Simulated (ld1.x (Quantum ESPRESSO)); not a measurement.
# Pseudopotential generation for Pm: TM, PBE, part 2 of 2

Task: generate the file, and judge it by its errors in other configurations, its logarithmic derivatives, its ghosts and its cutoff.

ld1.x (Quantum ESPRESSO) 7.5; PBE, scalar-relativistic. The steps go on from the part before.

## 3. Testing the new file in other configurations

Input file Pm.test.in:

```
 &input
   title='Pm', zed=61., rel=1, dft='PBE', iswitch=2,
   config='[Xe] 4f5 5d0 6s2 6p0'
 /
 &test
   file_pseudo='Pm.UPF', nconf=8,
   configts(1)='4f5 5d0 6s2 6p0',
   configts(2)='4f5 5d0 6s1 6p0',
   configts(3)='4f5 5d0 6s0 6p0',
   configts(4)='4f4 5d0 6s0 6p0',
   configts(5)='4f5 5d0 6s1.5 6p0',
   configts(6)='4f5 5d0 6s0 6p2',
   configts(7)='4f6 5d0 6s0 6p0',
   configts(8)='4f5 5d0 6s0 6p1'
 /
```

Launch:

```console
$ ld1.x < Pm.test.in > Pm.test.out
```

Pm.test.out, the pseudopotential blocks, each with the warnings that came before it:

```text
     BEWARE! Errors in PS-KS equations
     Warning: n=4, l=3 expected 0 nodes, found 1
     ---------------------- Testing the pseudopotential ----------------------

     Pm
     scalar relativistic calculation

     atomic number is 61.00   valence charge is  7.00
     dft =PBE   lsd =0 sic =0 latt =0  beta=0.20 tr2=1.0E-14
     mesh =1259 r(mesh) = 100.89962 xmin = -7.00 dx = 0.01250

     n l     nl             e AE (Ry)        e PS (Ry)    De AE-PS (Ry)
     4 3     4F   1( 5.00)       -0.15819       -0.15818       -0.00000
     3 2     5D   1( 0.00)       -0.13249       -0.13249       -0.00000
     1 0     6S   1( 2.00)       -0.26032       -0.26032        0.00000
     2 1     6P   1( 0.00)       -0.08965       -0.08965       -0.00000

     eps = 6.8E-16  iter = 24

     Etot =  -20041.139296 Ry,  -10020.569648 Ha, -272673.591102 eV
     Etotps =   -26.514206 Ry,     -13.257103 Ha,    -360.744145 eV

     Ekin =     103.751298 Ry,      51.875649 Ha,    1411.608322 eV
     Encl =     -40.875074 Ry,     -20.437537 Ha,    -556.133711 eV
     Ehrt =      27.071246 Ry,      13.535623 Ha,     368.323068 eV
     Ecxc =      -6.538855 Ry,      -3.269427 Ha,     -88.965653 eV
     Epseu=    -109.922821 Ry,     -54.961411 Ha,   -1495.576170 eV

     ---------------------- End of pseudopotential test ----------------------

     ---------------------- Testing the pseudopotential ----------------------

     Pm
     scalar relativistic calculation

     atomic number is 61.00   valence charge is  7.00
     dft =PBE   lsd =0 sic =0 latt =0  beta=0.20 tr2=1.0E-14
     mesh =1259 r(mesh) = 100.89962 xmin = -7.00 dx = 0.01250

     n l     nl             e AE (Ry)        e PS (Ry)    De AE-PS (Ry)
     4 3     4F   1( 5.00)       -0.59916       -0.59666       -0.00250
     3 2     5D   1( 0.00)       -0.53395       -0.52992       -0.00404
     1 0     6S   1( 1.00)       -0.61079       -0.60659       -0.00420
     2 1     6P   1( 0.00)       -0.38764       -0.38673       -0.00091

     eps = 9.3E-15  iter = 31

     Etot =  -20040.707645 Ry,  -10020.353822 Ha, -272667.718180 eV
     Etotps =   -26.083337 Ry,     -13.041669 Ha,    -354.881883 eV
     dEtot_ae =       0.431652 Ry
     dEtot_ps =       0.430868 Ry,   Delta E=       0.000784 Ry

     Ekin =     104.151299 Ry,      52.075650 Ha,    1417.050614 eV
     Encl =     -37.755698 Ry,     -18.877849 Ha,    -513.692436 eV
     Ehrt =      24.286358 Ry,      12.143179 Ha,     330.432731 eV
     Ecxc =      -6.289309 Ry,      -3.144655 Ha,     -85.570411 eV
     Epseu=    -110.475987 Ry,     -55.237994 Ha,   -1503.102382 eV

     ---------------------- End of pseudopotential test ----------------------

     ---------------------- Testing the pseudopotential ----------------------

     Pm
     scalar relativistic calculation

     atomic number is 61.00   valence charge is  7.00
     dft =PBE   lsd =0 sic =0 latt =0  beta=0.20 tr2=1.0E-14
     mesh =1259 r(mesh) = 100.89962 xmin = -7.00 dx = 0.01250

     n l     nl             e AE (Ry)        e PS (Ry)    De AE-PS (Ry)
     4 3     4F   1( 5.00)       -1.11651       -1.10798       -0.00853  !
     3 2     5D   1( 0.00)       -0.99993       -0.97095       -0.02898  !
     1 0     6S   1( 0.00)       -0.99884       -0.95177       -0.04707  !
     2 1     6P   1( 0.00)       -0.71435       -0.67860       -0.03575  !

     eps = 6.4E-16  iter =  7

     Etot =  -20039.903542 Ry,  -10019.951771 Ha, -272656.777801 eV
     Etotps =   -25.300719 Ry,     -12.650359 Ha,    -344.233815 eV
     dEtot_ae =       1.235755 Ry
     dEtot_ps =       1.213487 Ry,   Delta E=       0.022268 Ry

     Ekin =     104.741763 Ry,      52.370882 Ha,    1425.084291 eV
     Encl =     -34.154467 Ry,     -17.077233 Ha,    -464.695196 eV
     Ehrt =      21.491756 Ry,      10.745878 Ha,     292.410241 eV
     Ecxc =      -6.073988 Ry,      -3.036994 Ha,     -82.640824 eV
     Epseu=    -111.305783 Ry,     -55.652892 Ha,   -1514.392327 eV

     ---------------------- End of pseudopotential test ----------------------

     ---------------------- Testing the pseudopotential ----------------------

     Pm
     scalar relativistic calculation

     atomic number is 61.00   valence charge is  7.00
     dft =PBE   lsd =0 sic =0 latt =0  beta=0.20 tr2=1.0E-14
     mesh =1259 r(mesh) = 100.89962 xmin = -7.00 dx = 0.01250

     n l     nl             e AE (Ry)        e PS (Ry)    De AE-PS (Ry)
     4 3     4F   1( 4.00)       -2.32653       -2.57984        0.25331  !
     3 2     5D   1( 0.00)       -1.78589       -1.80971        0.02383  !
     1 0     6S   1( 0.00)       -1.59068       -1.54867       -0.04201  !
     2 1     6P   1( 0.00)       -1.22427       -1.18638       -0.03789  !

     eps = 3.1E-15  iter = 14

     Etot =  -20038.198647 Ry,  -10019.099323 Ha, -272633.581522 eV
     Etotps =   -23.476222 Ry,     -11.738111 Ha,    -319.410278 eV
     dEtot_ae =       2.940650 Ry
     dEtot_ps =       3.037983 Ry,   Delta E=      -0.097333 Ry

     Ekin =      88.543494 Ry,      44.271747 Ha,    1204.695603 eV
     Encl =     -27.748632 Ry,     -13.874316 Ha,    -377.539367 eV
     Ehrt =      14.516129 Ry,       7.258064 Ha,     197.501991 eV
     Ecxc =      -4.804064 Ry,      -2.402032 Ha,     -65.362615 eV
     Epseu=     -93.983149 Ry,     -46.991575 Ha,   -1278.705890 eV

     ---------------------- End of pseudopotential test ----------------------

     ---------------------- Testing the pseudopotential ----------------------

     Pm
     scalar relativistic calculation

     atomic number is 61.00   valence charge is  7.00
     dft =PBE   lsd =0 sic =0 latt =0  beta=0.20 tr2=1.0E-14
     mesh =1259 r(mesh) = 100.89962 xmin = -7.00 dx = 0.01250

     n l     nl             e AE (Ry)        e PS (Ry)    De AE-PS (Ry)
     4 3     4F   1( 5.00)       -0.36809       -0.36680       -0.00129
     3 2     5D   1( 0.00)       -0.32406       -0.32296       -0.00111
     1 0     6S   1( 1.50)       -0.42999       -0.42955       -0.00044
     2 1     6P   1( 0.00)       -0.23267       -0.23312        0.00045

     eps = 7.5E-15  iter = 37

     Etot =  -20040.967306 Ry,  -10020.483653 Ha, -272671.251051 eV
     Etotps =   -26.342197 Ry,     -13.171099 Ha,    -358.403853 eV
     dEtot_ae =       0.171991 Ry
     dEtot_ps =       0.172008 Ry,   Delta E=      -0.000018 Ry

     Ekin =     103.937614 Ry,      51.968807 Ha,    1414.143276 eV
     Encl =     -39.386459 Ry,     -19.693229 Ha,    -535.880068 eV
     Ehrt =      25.695023 Ry,      12.847512 Ha,     349.598603 eV
     Ecxc =      -6.414757 Ry,      -3.207379 Ha,     -87.277221 eV
     Epseu=    -110.173618 Ry,     -55.086809 Ha,   -1498.988442 eV

     ---------------------- End of pseudopotential test ----------------------

     ---------------------- Testing the pseudopotential ----------------------

     Pm
     scalar relativistic calculation

     atomic number is 61.00   valence charge is  7.00
     dft =PBE   lsd =0 sic =0 latt =0  beta=0.20 tr2=1.0E-14
     mesh =1259 r(mesh) = 100.89962 xmin = -7.00 dx = 0.01250

     n l     nl             e AE (Ry)        e PS (Ry)    De AE-PS (Ry)
     4 3     4F   1( 5.00)       -0.33170       -0.33939        0.00769  !
     3 2     5D   1( 0.00)       -0.26395       -0.25776       -0.00618  !
     1 0     6S   1( 0.00)       -0.35318       -0.34507       -0.00811  !
     2 1     6P   1( 2.00)       -0.16492       -0.16347       -0.00145

     eps = 5.1E-15  iter = 15

     Etot =  -20040.780176 Ry,  -10020.390088 Ha, -272668.705022 eV
     Etotps =   -26.160625 Ry,     -13.080313 Ha,    -355.933437 eV
     dEtot_ae =       0.359120 Ry
     dEtot_ps =       0.353581 Ry,   Delta E=       0.005540 Ry

     Ekin =     104.561379 Ry,      52.280690 Ha,    1422.630041 eV
     Encl =     -39.571438 Ry,     -19.785719 Ha,    -538.396837 eV
     Ehrt =      25.978044 Ry,      12.989022 Ha,     353.449297 eV
     Ecxc =      -6.453297 Ry,      -3.226649 Ha,     -87.801580 eV
     Epseu=    -110.675314 Ry,     -55.337657 Ha,   -1505.814357 eV

     ---------------------- End of pseudopotential test ----------------------

     BEWARE! Errors in PS-KS equations
     Warning: n=1, l=0 expected 0 nodes, found 1
     Warning: n=2, l=1 expected 0 nodes, found 2
     Warning: n=3, l=2 expected 0 nodes, found 2
     ---------------------- Testing the pseudopotential ----------------------

     Pm
     scalar relativistic calculation

     atomic number is 61.00   valence charge is  7.00
     dft =PBE   lsd =0 sic =0 latt =0  beta=0.20 tr2=1.0E-14
     mesh =1259 r(mesh) = 100.89962 xmin = -7.00 dx = 0.01250

     n l     nl             e AE (Ry)        e PS (Ry)    De AE-PS (Ry)
     4 3     4F   1( 6.00)       -0.23252       -0.02852       -0.20400  !
     3 2     5D   1( 0.00)       -0.39225       -0.39225        0.00000
     1 0     6S   1( 0.00)       -0.52305       -0.52305        0.00000
     2 1     6P   1( 0.00)       -0.32756       -0.32756        0.00000

     eps = 1.1E-27  iter =  7

     Etot =  -20040.539892 Ry,  -10020.269946 Ha, -272665.435786 eV
     Etotps =    -0.171143 Ry,      -0.085572 Ha,      -2.328526 eV
     dEtot_ae =       0.599405 Ry
     dEtot_ps =      26.343062 Ry,   Delta E=     -25.743657 Ry

     Ekin =      -0.171143 Ry,      -0.085572 Ha,      -2.328526 eV
     Encl =       0.000000 Ry,       0.000000 Ha,       0.000000 eV
     Ehrt =       0.000000 Ry,       0.000000 Ha,       0.000000 eV
     Ecxc =       0.000000 Ry,       0.000000 Ha,       0.000000 eV

     ---------------------- End of pseudopotential test ----------------------

     ---------------------- Testing the pseudopotential ----------------------

     Pm
     scalar relativistic calculation

     atomic number is 61.00   valence charge is  7.00
     dft =PBE   lsd =0 sic =0 latt =0  beta=0.20 tr2=1.0E-14
     mesh =1259 r(mesh) = 100.89962 xmin = -7.00 dx = 0.01250

     n l     nl             e AE (Ry)        e PS (Ry)    De AE-PS (Ry)
     4 3     4F   1( 5.00)       -0.68505       -0.68613        0.00108
     3 2     5D   1( 0.00)       -0.60081       -0.58791       -0.01290  !
     1 0     6S   1( 0.00)       -0.66019       -0.64472       -0.01547  !
     2 1     6P   1( 1.00)       -0.43491       -0.43073       -0.00418

     eps = 2.1E-15  iter = 14

     Etot =  -20040.483290 Ry,  -10020.241645 Ha, -272664.665683 eV
     Etotps =   -25.866335 Ry,     -12.933167 Ha,    -351.929412 eV
     dEtot_ae =       0.656006 Ry
     dEtot_ps =       0.647871 Ry,   Delta E=       0.008135 Ry

     Ekin =     104.587820 Ry,      52.293910 Ha,    1422.989788 eV
     Encl =     -37.127401 Ry,     -18.563701 Ha,    -505.144030 eV
     Ehrt =      23.786008 Ry,      11.893004 Ha,     323.625131 eV
     Ecxc =      -6.250305 Ry,      -3.125152 Ha,     -85.039726 eV
     Epseu=    -110.862457 Ry,     -55.431229 Ha,   -1508.360574 eV

     ---------------------- End of pseudopotential test ----------------------
```

1 test gave no usable energy difference (4f6 5d0 6s0 6p0).

The tests as a table, with energies relative to 4f5 5d0 6s2 6p0.

```tsv
valence configuration	charge	ΔE all-electron (eV)	error AE − PS (meV)
4f5 5d0 6s1 6p0	+1	5.873	+11
4f5 5d0 6s0 6p0	+2	16.813	+303
4f4 5d0 6s0 6p0	+3	40.010	-1324
4f5 5d0 6s1.5 6p0	+0.5	2.340	-0.2
4f5 5d0 6s0 6p2	0	4.886	+75
4f5 5d0 6s0 6p1	+1	8.925	+111
```

## 4. Logarithmic derivatives

Taken from the files of the generation run. The phase is arctan(r·u′/u) with u = r·R, unwrapped, with energies in Ry. A pole is an energy at which the radial function vanishes at the test radius. The pseudo phase is shifted by a multiple of π to meet the all-electron one at the reference energy. Levels narrower than the energy grid can be missing from the poles. The last column is the largest difference on the grid between −1 and +1 Ry.

```tsv
channel	radius (bohr)	reference (Ry)	poles AE	poles PS	window around the reference with phases within 0.05 rad (Ry)	largest difference near zero (rad)
s	4.04	-0.26	0.62, 4.45	0.57, 2.88	below 1.1	0.028
p	4.04	-0.09	-1.65, 1.34	1.09	-1.5 to 0.3	0.050
d	4.04	-0.13	0.13, 2.73	0.14, 3.41	below 0.7	0.119
f	4.04	-0.16	-0.14, 1.85, 4.86	-0.14, 2.72	below 0.3	0.872
```

Phases (rad) along the scan:

| E (Ry) | f AE | f PS | d AE | d PS |
| --- | --- | --- | --- | --- |
| -2.00 | 1.409 | 1.410 | 1.391 | 1.391 |
| -1.52 | 1.390 | 1.391 | 1.361 | 1.362 |
| -1.04 | 1.362 | 1.365 | 1.309 | 1.311 |
| -0.56 | 1.314 | 1.319 | 1.162 | 1.165 |
| -0.08 | -1.831 | -1.817 | -1.133 | -1.132 |
| 0.40 | -2.105 | -2.021 | -1.747 | -1.729 |
| 0.88 | -3.527 | -2.655 | -2.103 | -1.984 |
| 1.36 | -4.518 | -4.169 | -3.897 | -3.082 |
| 1.84 | -4.710 | -4.534 | -4.511 | -4.335 |
| 2.32 | -4.833 | -4.654 | -4.649 | -4.561 |
| 2.80 | -5.072 | -4.722 | -4.722 | -4.649 |
| 3.28 | -6.992 | -4.777 | -4.782 | -4.701 |
| 3.76 | -7.660 | -4.840 | -4.861 | -4.742 |
| 4.24 | -7.780 | -4.954 | -5.052 | -4.781 |
| 4.72 | -7.840 | -5.389 | -6.564 | -4.830 |

## 5. Plane-wave convergence, by spherical Bessel functions

This step uses the generator's waves and projectors in a separate script. Basis: spherical Bessel functions vanishing at 20 bohr, q² up to the cutoff; potential fixed at the reference.

All-electron valence levels (Ry): 6p -0.0896, 5d -0.1325, 4f -0.1582, 6s -0.2603. The lowest levels of each channel (Ry) by cutoff; the last column sums, over occupied levels, occupation times the distance from the level at 400 Ry. A positive value at high cutoff is not a bound level.

| cutoff (Ry) | p #1 | d #1 | f #1 | s #1 | Σ f·Δε (mRy) |
| --- | --- | --- | --- | --- | --- |
| 8 | -0.0895 | -0.1007 | 0.0903 | -0.2602 | 1242.6 |
| 21 | -0.0896 | -0.1325 | 0.0903 | -0.2603 | 1242.3 |
| 45 | -0.0896 | -0.1325 | 0.0903 | -0.2603 | 1242.2 |
| 90 | -0.0896 | -0.1325 | 0.0900 | -0.2603 | 1240.8 |
| 160 | -0.0896 | -0.1325 | -0.1574 | -0.2603 | 3.8 |
| 230 | -0.0896 | -0.1325 | -0.1580 | -0.2603 | 0.8 |
| 300 | -0.0896 | -0.1325 | -0.1582 | -0.2603 | 0.0 |
| 400 | -0.0896 | -0.1325 | -0.1582 | -0.2603 | 0.0 |

The sum stays within 10 mRy from 160 Ry and within 1 mRy from 230 Ry. The sum leaves out empty levels, which can need more. Ghost test: no level below the all-electron spectrum of its channel (p, d, f, s tested).

## 6. What came out

This closing draws on all 2 parts.

| quantity | value |
| --- | --- |
| cutoffs for 10 and 1 mRy, occupied levels | 160 Ry and 230 Ry |
| bound ghosts | none found |
| largest test error (AE − PS) | -1324 meV, for 4f4 5d0 6s0 6p0 (1 test unsolved) |
| largest phase difference near zero energy, channels read | 0.872 rad |

In words: The worst unpolarised test, 4f4 5d0 6s0 6p0, is off by 1324 meV on 40.0 eV; by total energies transferability rates as poor. Of the tests 1 gave no usable energy difference, which is a warning in itself. It counts as very hard, with 160 Ry needed at the looser tolerance. The slowest occupied level is 4f: taken alone it needs 160 Ry to come within 1 mRy, against 8 Ry for 6s. It is free of bound ghosts as far as tested. Near zero energy the largest phase difference among the channels read is 0.87 rad, in the f channel.

The calculation behind this took 3.1 s of wall time on one thread of Intel Xeon Platinum 8488C. The machine was shared with other jobs, which can slow a run.
